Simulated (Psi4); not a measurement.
**HF/STO-3G run of CH3BFNO (SMILES NC1(F)BO1)**

What is the energy change on altering one bond length of CH3BFNO at HF/STO-3G? 

The results are computed with Psi4 1.11.

### 1 The molecule

The species is CH3BFNO (8 atoms), meant as a singlet with charge 0. As SMILES, `NC1(F)BO1`. The shape is that of a PBE0-D4/def2-TZVP optimisation. This is one conformer, not always the lowest.

Bond lengths: N1–C2 1.387 Å, C2–F3 1.372 Å, C2–B4 1.510 Å, C2–O5 1.462 Å, B4–O5 1.335 Å, N1–H6 1.009 Å, N1–H7 1.013 Å, B4–H8 1.182 Å. Some angles: N1–C2–F3 113.8°, N1–C2–B4 127.1°, N1–C2–O5 115.3°, F3–C2–B4 118.6°, F3–C2–O5 108.3°, B4–C2–O5 53.3°, C2–B4–O5 61.5°, C2–O5–B4 65.2°, C2–N1–H6 112.2°, C2–N1–H7 112.6°.

### 2 The energy at HF/STO-3G

job.in

```
memory 2.2 GB

molecule {
  0 1
  N     -0.431000     1.148400     0.184600
  C      0.054100    -0.061200    -0.289600
  F      0.122100    -0.132700    -1.658300
  B      0.337600    -1.307200     0.515100
  O      1.346900    -0.473000     0.255300
  H     -1.439500     1.170100     0.211400
  H     -0.075300     1.941600    -0.336200
  H      0.177200    -2.343100     1.061900
  symmetry c1
  no_reorient
  no_com
}

set puream true
set e_convergence 1e-09
set d_convergence 1e-08
set scf_type pk

result, w = energy("hf/STO-3G", return_wfn=True)
oeprop(w, "MULLIKEN_CHARGES", "MAYER_INDICES", "DIPOLE", title="HF")
print_variables()
```

Run with:

```bash
$ psi4 job.in job.out -n 1
```

job.out:

```text
[...]
  Running in c1 symmetry.
[...]
  Nuclear repulsion =  167.411286225685387
[...]
  Multiplicity = 1
[...]
  Nalpha       = 19
  Nbeta        = 19
[...]
    Number of basis functions: 28
[...]
   @RHF iter   1:  -288.99002851473364   -2.67265e+00   1.54078e-02 DIIS/ADIIS
[...]
   @RHF iter  12:  -289.12445314511785   -5.68434e-13   4.84766e-09 DIIS
[...]
    Orbital Energies [Eh]
    ---------------------
    Doubly Occupied:
       1A    -25.924459     2A    -20.324946     3A    -15.338483
       4A    -11.161636     5A     -7.454029     6A     -1.505952
       7A     -1.356872     8A     -1.145145     9A     -0.791375
      10A     -0.685760    11A     -0.630903    12A     -0.603000
      13A     -0.599378    14A     -0.523920    15A     -0.494916
      16A     -0.442009    17A     -0.418529    18A     -0.359000
      19A     -0.329575
[...]
  @RHF Final Energy:  -289.12445314511785
   => Energetics <=
    Nuclear Repulsion Energy =            167.4112862256853873
    One-Electron Energy =                -732.8917040028986776
    Two-Electron Energy =                 276.3559646320953789
    Total Energy =                       -289.1244531451178545
[...]
 Multipole Moments:
 ------------------------------------------------------------------------------------
     Multipole            Electronic (a.u.)      Nuclear  (a.u.)        Total (a.u.)
 ------------------------------------------------------------------------------------
 L = 1.  Multiply by 2.5417464519 to convert [e a0] to [Debye]
 Dipole X            :        -18.6328102           18.0130584           -0.6197518
 Dipole Y            :          5.8328727           -5.8092071            0.0236656
 Dipole Z            :         18.5335025          -18.5478509           -0.0143484
 Magnitude           :                                                    0.6203694
[...]
  Mulliken Charges: (a.u.)
   Center  Symbol    Alpha    Beta     Spin     Total
       1     N     3.71626  3.71626  0.00000 -0.43252
       2     C     2.89406  2.89406  0.00000  0.21189
       3     F     4.58553  4.58553  0.00000 -0.17106
       4     B     2.33873  2.33873  0.00000  0.32254
       5     O     4.13444  4.13444  0.00000 -0.26889
       6     H     0.40803  0.40803  0.00000  0.18394
       7     H     0.40827  0.40827  0.00000  0.18345
       8     H     0.51467  0.51467  0.00000 -0.02935
   Total alpha = 19.00000, Total beta = 19.00000, Total charge = -0.00000
[...]
```

Run time: 3.6 s. Hardware: 1 thread of AMD EPYC 7R43 (Zen 3), shared host; peak memory 0.18 GiB.

### 3 The distorted shape: energy and gradient at HF/STO-3G

input.dat

```
memory 2.2 GB

molecule {
  0 1
  N     -0.503778     1.329872     0.255742
  C      0.054100    -0.061200    -0.289600
  F      0.122100    -0.132700    -1.658300
  B      0.337600    -1.307200     0.515100
  O      1.346900    -0.473000     0.255300
  H     -1.512278     1.351572     0.282542
  H     -0.148078     2.123072    -0.265058
  H      0.177200    -2.343100     1.061900
  symmetry c1
  no_reorient
  no_com
}

set basis STO-3G
set reference rhf
set puream true
set e_convergence 1e-09
set d_convergence 1e-08
set scf_type pk

e_tot, wfn = gradient('scf', return_wfn=True)
oeprop(wfn, 'DIPOLE', 'MULLIKEN_CHARGES', 'MAYER_INDICES')
```

Run with:

```bash
$ psi4 input.dat output.dat -n 1
```

output.dat, shortened:

```text
[...]
  Running in c1 symmetry.
[...]
  Nuclear repulsion =  162.172174828222012
[...]
  Multiplicity = 1
[...]
  Nalpha       = 19
  Nbeta        = 19
[...]
    Number of basis functions: 28
[...]
   @RHF iter   1:  -288.96756265857982   -2.92929e+00   1.60564e-02 ADIIS/DIIS
[...]
   @RHF iter  12:  -289.11307309218932   -6.82121e-13   5.02252e-09 DIIS
[...]
  @RHF Final Energy:  -289.11307309218932
   => Energetics <=
    Nuclear Repulsion Energy =            162.1721748282220119
    One-Electron Energy =                -722.5192592072546631
    Two-Electron Energy =                 271.2340112868432698
    Total Energy =                       -289.1130730921893246
[...]
  -Total Gradient:
     Atom            X                  Y                   Z
    ------   -----------------  -----------------  -----------------
       1       -0.054532904506     0.089015303559    -0.003533382564
       2        0.022265039209    -0.076241482416    -0.008500469251
       3        0.008305683852    -0.007974933804     0.001549448332
       4       -0.006141432746     0.020345543133    -0.021466985465
       5        0.012539965656    -0.002872431898    -0.004884685003
       6        0.021070971800     0.004124139413     0.008658410559
       7       -0.004318070328    -0.007312613158     0.017685736799
       8        0.000810747064    -0.019083524829     0.010491926594
[...]
 Multipole Moments:
 ------------------------------------------------------------------------------------
     Multipole            Electronic (a.u.)      Nuclear  (a.u.)        Total (a.u.)
 ------------------------------------------------------------------------------------
 L = 1.  Multiply by 2.5417464519 to convert [e a0] to [Debye]
 Dipole X            :        -17.3371056           16.7752840           -0.5618216
 Dipole Y            :          2.6498326           -2.7228157           -0.0729831
 Dipole Z            :         17.2687406          -17.3379008           -0.0691602
 Magnitude           :                                                    0.5707479
[...]
  Mulliken Charges: (a.u.)
   Center  Symbol    Alpha    Beta     Spin     Total
       1     N     3.70561  3.70561  0.00000 -0.41122
       2     C     2.90576  2.90576  0.00000  0.18848
       3     F     4.57794  4.57794  0.00000 -0.15587
[...]
```

Wall time 3.9 s (1 thread of AMD EPYC 7R43 (Zen 3), shared host); peak memory 0.17 GiB.

### 4 Summary of results

Level: HF/STO-3G.

```
                                                         quantity          value
                                        first shape: total energy  -289.12445 Eh
                                       first shape: dipole moment         1.58 D
                                         first shape: HOMO energy       -8.97 eV
                                         first shape: LUMO energy        7.53 eV
                                       first shape: HOMO–LUMO gap       16.50 eV
                                    distorted shape: total energy  -289.11307 Eh
                                   distorted shape: dipole moment         1.45 D
                                     distorted shape: HOMO energy       -9.07 eV
                                     distorted shape: LUMO energy        7.31 eV
                                   distorted shape: HOMO–LUMO gap       16.38 eV
                        distorted shape: largest force on an atom     5.371 eV/Å
energy change with the N1–C2 bond stretched from 1.387 to 1.595 Å       0.310 eV
```

With the N1–C2 bond stretched from 1.387 to 1.595 Å the energy rises by 0.31 eV (7.1 kcal/mol). The first shape isn't relaxed at this level, so the change isn't measured from a minimum. The minimal basis adds a large error of its own.
